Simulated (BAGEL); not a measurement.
# HF/def2-SVP (density fitting with qzvpp-jkfit) run of CH4F2Ge (SMILES [CH3][GeH]([F])[F])

Aim: the vertical ionisation energy of CH4F2Ge at HF/def2-SVP (density fitting with qzvpp-jkfit), from 2 runs. 

The results are computed with BAGEL 1.2.2.

3 further runs of the same task are left out: 1 that didn't finish, 2 set aside as unsound or not needed. Runs told in other sessions of the task aren't counted.

### 1 The molecule

The species is CH4F2Ge (8 atoms), meant as a singlet with charge 0. SMILES: `[CH3][GeH]([F])[F]`. Geometry: relaxed at PBE0-D4/def2-TZVP.

Bond lengths: C1–Ge2 1.922 Å, Ge2–F3 1.731 Å, Ge2–F4 1.731 Å, C1–H5 1.090 Å, C1–H6 1.090 Å, C1–H7 1.090 Å, Ge2–H8 1.531 Å. Some angles: C1–Ge2–F3 108.5°, C1–Ge2–F4 108.5°, F3–Ge2–F4 104.3°, C1–Ge2–H8 120.4°, F3–Ge2–H8 107.1°, F4–Ge2–H8 107.1°, Ge2–C1–H5 110.1°, Ge2–C1–H6 110.1°, Ge2–C1–H7 108.9°, H5–C1–H6 109.3°.

### 2 The energy at HF/def2-SVP (density fitting with qzvpp-jkfit)

hf.json reads:

```json
{ "bagel": [

{
  "title": "molecule",
  "basis": "svp",
  "df_basis": "qzvpp-jkfit",
  "angstrom": true,
  "geometry": [
    { "atom": "C", "xyz": [   -0.327500,    0.971500,   -0.228700 ] },
    { "atom": "Ge", "xyz": [    0.203500,   -0.811600,    0.254400 ] },
    { "atom": "F", "xyz": [    1.873600,   -0.782400,    0.707300 ] },
    { "atom": "F", "xyz": [    0.164100,   -1.799000,   -1.166500 ] },
    { "atom": "H", "xyz": [   -1.357000,    0.970900,   -0.588000 ] },
    { "atom": "H", "xyz": [   -0.248000,    1.632700,    0.634700 ] },
    { "atom": "H", "xyz": [    0.329200,    1.333300,   -1.020100 ] },
    { "atom": "H", "xyz": [   -0.545800,   -1.572800,    1.351200 ] }
  ]
},
{ "title": "hf" },
{ "title": "print", "file": "orbitals.molden", "orbitals": true }

]}
```

On the command line:

```
$ BAGEL_NUM_THREADS=1 BAGEL hf.json > hf.out
```

The log of the run:

```text
* using 1 threads per process

  ===============================================================
  ===============================================================

  *** Geometry ***

  { "atom" : "C", "xyz" : [     -0.618885,      1.835869,     -0.432180 ] },
  { "atom" : "Ge", "xyz" : [      0.384559,     -1.533702,      0.480746 ] },
  { "atom" : "F", "xyz" : [      3.540591,     -1.478522,      1.336603 ] },
  { "atom" : "F", "xyz" : [      0.310104,     -3.399617,     -2.204366 ] },
  { "atom" : "H", "xyz" : [     -2.564358,      1.834735,     -1.111159 ] },
  { "atom" : "H", "xyz" : [     -0.468652,      3.085356,      1.199409 ] },
  { "atom" : "H", "xyz" : [      0.622098,      2.519572,     -1.927710 ] },
  { "atom" : "H", "xyz" : [     -1.031413,     -2.972161,      2.553398 ] },

  Number of auxiliary basis functions:      567

  Since a DF basis is specified, we compute 2- and 3-index integrals:
    o Being stored without compression. Storage requirement is 0.040 GB

  Number of basis functions:       94
  Number of electrons      :       60

    * METHOD: MOLECULE                             0.37

  *** RHF ***

  === Nuclear Repulsion ===
   318.4522505022

      * DIIS with orbital gradients will be used.

  === RHF iteration (svp) ===
      0      -2313.80368356          0.01930272           0.14
      1      -2313.97392412          0.01242687           0.13
      2      -2314.06995694          0.00136684           0.13
      3      -2314.07138958          0.00050705           0.13
      4      -2314.07156573          0.00006401           0.13
      5      -2314.07157144          0.00001999           0.13
      6      -2314.07157186          0.00000846           0.12
      7      -2314.07157193          0.00000176           0.12
      8      -2314.07157193          0.00000062           0.12
      9      -2314.07157193          0.00000019           0.12
     10      -2314.07157194          0.00000004           0.12
     11      -2314.07157194          0.00000001           0.12
     12      -2314.07157194          0.00000000           0.12
    * SCF iteration converged.

    * Permanent dipole moment:
           (    0.999001,    -0.863674,    -0.442941) a.u.

    * METHOD: HF                                   1.92

    * METHOD: PRINT                                0.02

  ===============================================================
```

Wall time 2.5 s (1 thread of Arm Neoverse V1, shared host); peak memory 0.16 GiB.

### 3 The doublet cation, same level

job.json reads:

```json
{ "bagel" : [

{
  "title" : "molecule",
  "basis" : "svp",
  "df_basis" : "qzvpp-jkfit",
  "angstrom" : true,
  "geometry" : [
    { "atom" : "C", "xyz" : [   -0.327500,    0.971500,   -0.228700 ] },
    { "atom" : "Ge", "xyz" : [    0.203500,   -0.811600,    0.254400 ] },
    { "atom" : "F", "xyz" : [    1.873600,   -0.782400,    0.707300 ] },
    { "atom" : "F", "xyz" : [    0.164100,   -1.799000,   -1.166500 ] },
    { "atom" : "H", "xyz" : [   -1.357000,    0.970900,   -0.588000 ] },
    { "atom" : "H", "xyz" : [   -0.248000,    1.632700,    0.634700 ] },
    { "atom" : "H", "xyz" : [    0.329200,    1.333300,   -1.020100 ] },
    { "atom" : "H", "xyz" : [   -0.545800,   -1.572800,    1.351200 ] }
  ]
},
{
  "title" : "uhf",
  "charge" : 1,
  "nopen" : 1
},
{
  "title" : "print",
  "file" : "orbitals.molden",
  "orbitals" : true
}

]}
```

On the command line:

```
$ BAGEL_NUM_THREADS=1 BAGEL job.json > job.out
```

The log of the run:

```text
* using 1 threads per process

  ===============================================================
  ===============================================================

  *** Geometry ***

  { "atom" : "C", "xyz" : [     -0.618885,      1.835869,     -0.432180 ] },
  { "atom" : "Ge", "xyz" : [      0.384559,     -1.533702,      0.480746 ] },
  { "atom" : "F", "xyz" : [      3.540591,     -1.478522,      1.336603 ] },
  { "atom" : "F", "xyz" : [      0.310104,     -3.399617,     -2.204366 ] },
  { "atom" : "H", "xyz" : [     -2.564358,      1.834735,     -1.111159 ] },
  { "atom" : "H", "xyz" : [     -0.468652,      3.085356,      1.199409 ] },
  { "atom" : "H", "xyz" : [      0.622098,      2.519572,     -1.927710 ] },
  { "atom" : "H", "xyz" : [     -1.031413,     -2.972161,      2.553398 ] },

  Number of auxiliary basis functions:      567

  Since a DF basis is specified, we compute 2- and 3-index integrals:
    o Being stored without compression. Storage requirement is 0.040 GB

  Number of basis functions:       94
  Number of electrons      :       60

    * METHOD: MOLECULE                             0.36

  *** Open-shell HF ***

  === Nuclear Repulsion ===
   318.4522505022

      * DIIS with orbital gradients will be used.

  === UHF iteration (svp) ===
      0      -2313.33329962          0.03898137           0.26
      1      -2313.49076275          0.03012567           0.26
      2      -2313.56474225          0.02128710           0.25
      3      -2313.63725039          0.00137496           0.25
      4      -2313.63886650          0.00083648           0.25
      5      -2313.63955405          0.00049518           0.24
      6      -2313.64001123          0.00028486           0.24
      7      -2313.64019550          0.00017490           0.23
      8      -2313.64030443          0.00010298           0.24
      9      -2313.64036549          0.00005643           0.24
     10      -2313.64038306          0.00002347           0.24
     11      -2313.64038600          0.00000997           0.24
     12      -2313.64038644          0.00000474           0.24
     13      -2313.64038657          0.00000273           0.24
     14      -2313.64038663          0.00000176           0.25
     15      -2313.64038664          0.00000097           0.24
     16      -2313.64038664          0.00000066           0.24
     17      -2313.64038664          0.00000050           0.24
     18      -2313.64038664          0.00000041           0.24
     19      -2313.64038664          0.00000024           0.24
     20      -2313.64038664          0.00000012           0.24
     21      -2313.64038664          0.00000007           0.25
     22      -2313.64038664          0.00000005           0.25
     23      -2313.64038664          0.00000003           0.25
     24      -2313.64038664          0.00000002           0.24
     25      -2313.64038664          0.00000002           0.24
     26      -2313.64038664          0.00000001           0.25
     27      -2313.64038664          0.00000001           0.24
    * SCF iteration converged.

    * S^2 (UHF) is 0.7815

    * Permanent dipole moment:
           (    1.883415,    -2.115499,    -0.570609) a.u.

    * METHOD: UHF                                  7.11

    * METHOD: PRINT                                0.02

  ===============================================================
```

Run time: 7.8 s. Hardware: 1 thread of Arm Neoverse V1, shared host; peak memory 0.16 GiB.

### 4 Results

Level: HF/def2-SVP (density fitting with qzvpp-jkfit).

| quantity | value |
| --- | --- |
| singlet CH4F2Ge: total energy | -2314.07157 Eh |
| singlet CH4F2Ge: dipole moment | 3.54 D |
| singlet CH4F2Ge: HOMO energy | -12.96 eV |
| singlet CH4F2Ge: LUMO energy | 4.09 eV |
| singlet CH4F2Ge: HOMO–LUMO gap | 17.05 eV |
| doublet cation: total energy | -2313.64039 Eh |
| doublet cation: ⟨S²⟩ | 0.781 |
| vertical ionisation energy (to the doublet cation) | 11.733 eV |

In words: Removing an electron at fixed nuclei costs 11.73 eV (271 kcal/mol). The negative HOMO energy of the first species, 12.96 eV, lies 1.22 eV above that difference.
